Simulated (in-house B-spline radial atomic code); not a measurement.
**Ts⁷⁸⁺: excited configurations**

Wanted: excitation energies of Ts⁷⁸⁺ as differences of total energies (ΔSCF).

The numbers are computed with in-house B-spline radial atomic code version 1 (Dirac-Hartree-Fock, average of configuration, Fermi nucleus, basis-set limit), except any that are marked as measured or tabulated.

### Step 1. The system

```
element       : tennessine (Z = 117)
charge        : +78
electrons     : 39
configuration : [Kr] 4d3
Hamiltonian   : Dirac-Coulomb
nucleus       : Fermi, rms radius 6.129 fm
```

The outer shells:

[Kr] 4d3
```
[Kr] core
4d [↑ ][↑ ][↑ ][  ][  ]
```

The boxes draw the filling by Hund's rule, which heavy ions in jj coupling don't follow; these runs average over all states of the configuration.

The configuration is taken from the isoelectronic series, and need not be the lowest at this charge.

The run's settings:

```ini
Z = 117
electrons = 39.0
configuration = [Kr] 4d3
hamiltonian = dirac
method = hf
spin_polarised = False
nucleus = fermi
rms_radius = 6.128898200322215
mass_number = 294
atomic_mass = 294.21084
speed_of_light = 137.035999084
```

The reference is known from an earlier run: -47660.912897 hartree in all. Up to eight levels, counted from the top:

| orbital | occupation | energy (eV) | <r> (bohr) |
| --- | --- | --- | --- |
| 3p3/2 | 4 | -13524.7 | 0.1134 |
| 3d3/2 | 4 | -12738.2 | 0.09649 |
| 3d5/2 | 6 | -12164.6 | 0.1028 |
| 4s1/2 | 2 | -8272.27 | 0.1983 |
| 4p1/2 | 2 | -8020.22 | 0.1923 |
| 4p3/2 | 4 | -6803.53 | 0.2274 |
| 4d3/2 | 1.2 | -6456.58 | 0.2145 |
| 4d5/2 | 1.8 | -6254.03 | 0.2230 |

### Step 2. Configuration [Ar] 3d10 4s2 4p5 4d3 7s1

Settings: those of step 1 with these lines changed.

```diff
@@ -2,3 +2,3 @@
 electrons = 39.0
-configuration = [Kr] 4d3
+configuration = [Ar] 3d10 4s2 4p5 4d3 7s1
 hamiltonian = dirac
```

The program writes no log. Results of the run, from its result record (rounded, main fields):

```text
{
  "status": "converged",
  "iterations": 8,
  "energy [hartree]": {"total": -47476.5180668, "kinetic": 74326.3632328, "nuclear": -128350.151596, "coulomb": 7050.21500462, "exact_exchange": -502.944708059},
  "breit [hartree]": {"gaunt": 99.82678, "retardation": -9.525934, "frequency_dependence": -3.056143},
  "qed [hartree]": {"uehling": -43.59884, "wichmann_kroll": 2.807775},
  "recoil [hartree]": 0.04245328,
  "orbitals [hartree, bohr; first row names the columns]": [
    ["name", "occ", "eps", "<r>"],
    ["1s1/2", 2.0, -8190.1851, 0.0089866],
    ["2s1/2", 2.0, -1869.8505, 0.036755],
    ["2p1/2", 2.0, -1832.5211, 0.028033],
    ["2p3/2", 4.0, -1315.6849, 0.042303],
    ["3s1/2", 2.0, -649.17935, 0.097253],
    ["3p1/2", 2.0, -630.67617, 0.089371],
    ["3p3/2", 4.0, -500.12188, 0.11342],
    ["3d3/2", 4.0, -471.39198, 0.096386],
    ["3d5/2", 6.0, -450.26328, 0.10271],
    ["4s1/2", 2.0, -306.18304, 0.19782],
    ["4p1/2", 1.6667, -297.19532, 0.19176],
    ["4p3/2", 3.3333, -252.26171, 0.22657],
    ["4d3/2", 1.2, -239.49682, 0.21378],
    ["4d5/2", 1.8, -231.99851, 0.22216],
    ["7s1/2", 1.0, -80.491122, 0.73621]
  ],
  "sum_r [bohr^k]": {"-1": 1098.438, "1": 5.008585, "2": 1.3562},
  "energy_minus_base [hartree]": 184.394831
}
```

It took 0.6 s on 1 thread, shared host.

energy_minus_base is the energy less that of the reference run.

### Step 3. [Kr] 4d2 7d1

Settings: those of step 2 with these lines changed.

```diff
@@ -2,3 +2,3 @@
 electrons = 39.0
-configuration = [Ar] 3d10 4s2 4p5 4d3 7s1
+configuration = [Kr] 4d2 7d1
 hamiltonian = dirac
```

Result record:

```text
{
  "status": "converged",
  "iterations": 8,
  "energy [hartree]": {"total": -47497.9341754, "kinetic": 74392.0163389, "nuclear": -128436.760334, "coulomb": 7053.68274698, "exact_exchange": -506.872927035},
  "breit [hartree]": {"gaunt": 100.0947, "retardation": -9.555818, "frequency_dependence": -3.084255},
  "qed [hartree]": {"uehling": -43.59595, "wichmann_kroll": 2.808419},
  "recoil [hartree]": 0.04230802,
  "orbitals [hartree, bohr; first row names the columns]": [
    ["name", "occ", "eps", "<r>"],
    ["1s1/2", 2.0, -8189.5793, 0.008987],
    ["2s1/2", 2.0, -1869.7577, 0.036758],
    ["2p1/2", 2.0, -1832.3777, 0.028035],
    ["2p3/2", 4.0, -1315.6673, 0.042303],
    ["3s1/2", 2.0, -649.24688, 0.097255],
    ["3p1/2", 2.0, -630.78098, 0.089311],
    ["3p3/2", 4.0, -500.22323, 0.1133],
    ["3d3/2", 4.0, -471.43657, 0.096395],
    ["3d5/2", 6.0, -450.30612, 0.10271],
    ["4s1/2", 2.0, -306.46731, 0.19787],
    ["4p1/2", 2.0, -297.204, 0.19183],
    ["4p3/2", 4.0, -252.2341, 0.22673],
    ["4d3/2", 0.8, -239.7117, 0.21372],
    ["4d5/2", 1.2, -232.2127, 0.22214],
    ["7d3/2", 0.4, -70.499446, 0.80285],
    ["7d5/2", 0.6, -69.317658, 0.81725]
  ],
  "sum_r [bohr^k]": {"-1": 1099.177, "1": 5.080306, "2": 1.489602},
  "energy_minus_base [hartree]": 162.978722
}
```

Wall time 0.63 s (1 thread, shared host).

### Step 4. Run with [Ar] 3d9 4s2 4p6 4d3 7p1

Settings: those of step 3 with these lines changed.

```diff
@@ -2,3 +2,3 @@
 electrons = 39.0
-configuration = [Kr] 4d2 7d1
+configuration = [Ar] 3d9 4s2 4p6 4d3 7p1
 hamiltonian = dirac
```

Result record:

```text
{
  "status": "converged",
  "iterations": 8,
  "energy [hartree]": {"total": -47280.6604535, "kinetic": 74189.5279706, "nuclear": -127907.057642, "coulomb": 6932.25485913, "exact_exchange": -495.385640946},
  "breit [hartree]": {"gaunt": 99.5487, "retardation": -9.50036, "frequency_dependence": -3.085466},
  "qed [hartree]": {"uehling": -43.61787, "wichmann_kroll": 2.809898},
  "recoil [hartree]": 0.04229024,
  "orbitals [hartree, bohr; first row names the columns]": [
    ["name", "occ", "eps", "<r>"],
    ["1s1/2", 2.0, -8194.2877, 0.0089871],
    ["2s1/2", 2.0, -1874.4513, 0.036751],
    ["2p1/2", 2.0, -1837.1113, 0.028029],
    ["2p3/2", 4.0, -1320.2433, 0.042282],
    ["3s1/2", 2.0, -652.3077, 0.097078],
    ["3p1/2", 2.0, -633.96935, 0.089126],
    ["3p3/2", 4.0, -502.79729, 0.11301],
    ["3d3/2", 3.6, -474.7831, 0.09605],
    ["3d5/2", 5.4, -453.50233, 0.10233],
    ["4s1/2", 2.0, -307.73169, 0.19727],
    ["4p1/2", 2.0, -298.59604, 0.19117],
    ["4p3/2", 4.0, -253.27052, 0.22594],
    ["4d3/2", 1.2, -240.74372, 0.21287],
    ["4d5/2", 1.8, -233.16437, 0.2213],
    ["7p1/2", 0.33333, -79.208743, 0.73597],
    ["7p3/2", 0.66667, -72.770327, 0.80224]
  ],
  "sum_r [bohr^k]": {"-1": 1094.651, "1": 5.154027, "2": 1.46928},
  "energy_minus_base [hartree]": 380.252444
}
```

Wall time 0.65 s (1 thread, shared host).

### Step 5. Configuration [Kr] 4d2 8f1

Settings: those of step 4 with these lines changed.

```diff
@@ -2,3 +2,3 @@
 electrons = 39.0
-configuration = [Ar] 3d9 4s2 4p6 4d3 7p1
+configuration = [Kr] 4d2 8f1
 hamiltonian = dirac
```

Result record:

```text
{
  "status": "converged",
  "iterations": 8,
  "energy [hartree]": {"total": -47479.0972991, "kinetic": 74371.6098471, "nuclear": -128383.210973, "coulomb": 7039.2988056, "exact_exchange": -506.794979129},
  "breit [hartree]": {"gaunt": 100.0614, "retardation": -9.549855, "frequency_dependence": -3.083861},
  "qed [hartree]": {"uehling": -43.59652, "wichmann_kroll": 2.808455},
  "recoil [hartree]": 0.04230751,
  "orbitals [hartree, bohr; first row names the columns]": [
    ["name", "occ", "eps", "<r>"],
    ["1s1/2", 2.0, -8190.0408, 0.008987],
    ["2s1/2", 2.0, -1870.194, 0.036757],
    ["2p1/2", 2.0, -1832.8233, 0.028034],
    ["2p3/2", 4.0, -1316.0945, 0.042302],
    ["3s1/2", 2.0, -649.61769, 0.097251],
    ["3p1/2", 2.0, -631.15829, 0.089306],
    ["3p3/2", 4.0, -500.58512, 0.11329],
    ["3d3/2", 4.0, -471.8089, 0.096388],
    ["3d5/2", 6.0, -450.67349, 0.10271],
    ["4s1/2", 2.0, -306.79837, 0.19785],
    ["4p1/2", 2.0, -297.53631, 0.19182],
    ["4p3/2", 4.0, -252.55862, 0.2267],
    ["4d3/2", 0.8, -240.03749, 0.21372],
    ["4d5/2", 1.2, -232.53607, 0.22214],
    ["8f5/2", 0.42857, -51.113974, 1.082],
    ["8f7/2", 0.57143, -50.832381, 1.0886]
  ],
  "sum_r [bohr^k]": {"-1": 1098.72, "1": 5.354288, "2": 2.07822},
  "energy_minus_base [hartree]": 181.815598
}
```

It took 0.8 s on 1 thread, shared host.

### Step 6. Configuration [Ar] 3d10 4s2 4p5 4d3 4f1

Settings: those of step 5 with these lines changed.

```diff
@@ -2,3 +2,3 @@
 electrons = 39.0
-configuration = [Kr] 4d2 8f1
+configuration = [Ar] 3d10 4s2 4p5 4d3 4f1
 hamiltonian = dirac
```

Result record:

```text
{
  "status": "converged",
  "iterations": 8,
  "energy [hartree]": {"total": -47610.0999251, "kinetic": 74430.145699, "nuclear": -128708.992935, "coulomb": 7174.11983962, "exact_exchange": -505.37252864},
  "breit [hartree]": {"gaunt": 99.86552, "retardation": -9.542677, "frequency_dependence": -3.055242},
  "qed [hartree]": {"uehling": -43.55661, "wichmann_kroll": 2.805331},
  "recoil [hartree]": 0.04237122,
  "orbitals [hartree, bohr; first row names the columns]": [
    ["name", "occ", "eps", "<r>"],
    ["1s1/2", 2.0, -8186.8458, 0.0089866],
    ["2s1/2", 2.0, -1866.3225, 0.036754],
    ["2p1/2", 2.0, -1829.0516, 0.028032],
    ["2p3/2", 4.0, -1312.1479, 0.042301],
    ["3s1/2", 2.0, -645.67862, 0.097293],
    ["3p1/2", 2.0, -627.17516, 0.089404],
    ["3p3/2", 4.0, -496.75081, 0.11351],
    ["3d3/2", 4.0, -467.94956, 0.096465],
    ["3d5/2", 6.0, -446.84548, 0.10281],
    ["4s1/2", 2.0, -303.52128, 0.19832],
    ["4p1/2", 1.6667, -294.51107, 0.19228],
    ["4p3/2", 3.3333, -249.89009, 0.22734],
    ["4d3/2", 1.2, -237.04359, 0.21462],
    ["4d5/2", 1.8, -229.61345, 0.22307],
    ["4f5/2", 0.42857, -215.50412, 0.1974],
    ["4f7/2", 0.57143, -213.08406, 0.20119]
  ],
  "sum_r [bohr^k]": {"-1": 1101.503, "1": 4.480426, "2": 0.7995853},
  "energy_minus_base [hartree]": 50.8129721
}
```

Run time: 0.73 s. Hardware: 1 thread, shared host.

### Step 7. The excitation energies

| net move | configuration | energy above the reference (eV) | largest <r> (bohr) |
| --- | --- | --- | --- |
| 4p → 4f | [Ar] 3d10 4s2 4p5 4d3 4f1 | 1382.69 | 0.227 |
| 4d → 7d | [Kr] 4d2 7d1 | 4434.88 | 0.817 |
| 4d → 8f | [Kr] 4d2 8f1 | 4947.45 | 1.09 |
| 4p → 7s | [Ar] 3d10 4s2 4p5 4d3 7s1 | 5017.64 | 0.736 |
| 3d → 7p | [Ar] 3d9 4s2 4p6 4d3 7p1 | 10347.2 | 0.802 |

Quantum defects of the promoted electron, δ = n − ζ/√(−2ε) with ζ = 79 and ε its orbital energy in hartree:

| promotion | δ |
| --- | --- |
| 4d → 7d | 0.313 |
| 4d → 8f | 0.174 |
| 4p → 7s | 0.774 |
| 3d → 7p | 0.546 |

At the bottom stands 4p → 4f (1382.69 eV), at the top 3d → 7p (10347.2 eV). Koopmans' estimate of the ionisation threshold is 6254.03 eV; 1 configuration exceeds it by over 2 % and could autoionise. Of those tabulated, the defect is largest for 7s (0.77) and least for 8f (0.17); at this charge much of the defect is relativistic. Two partly filled shells share a symmetry and can mix in the average, which may lower the energy, for: 4d → 7d; 3d → 7p. These are averages over configurations, without correlation, not spectroscopic levels.
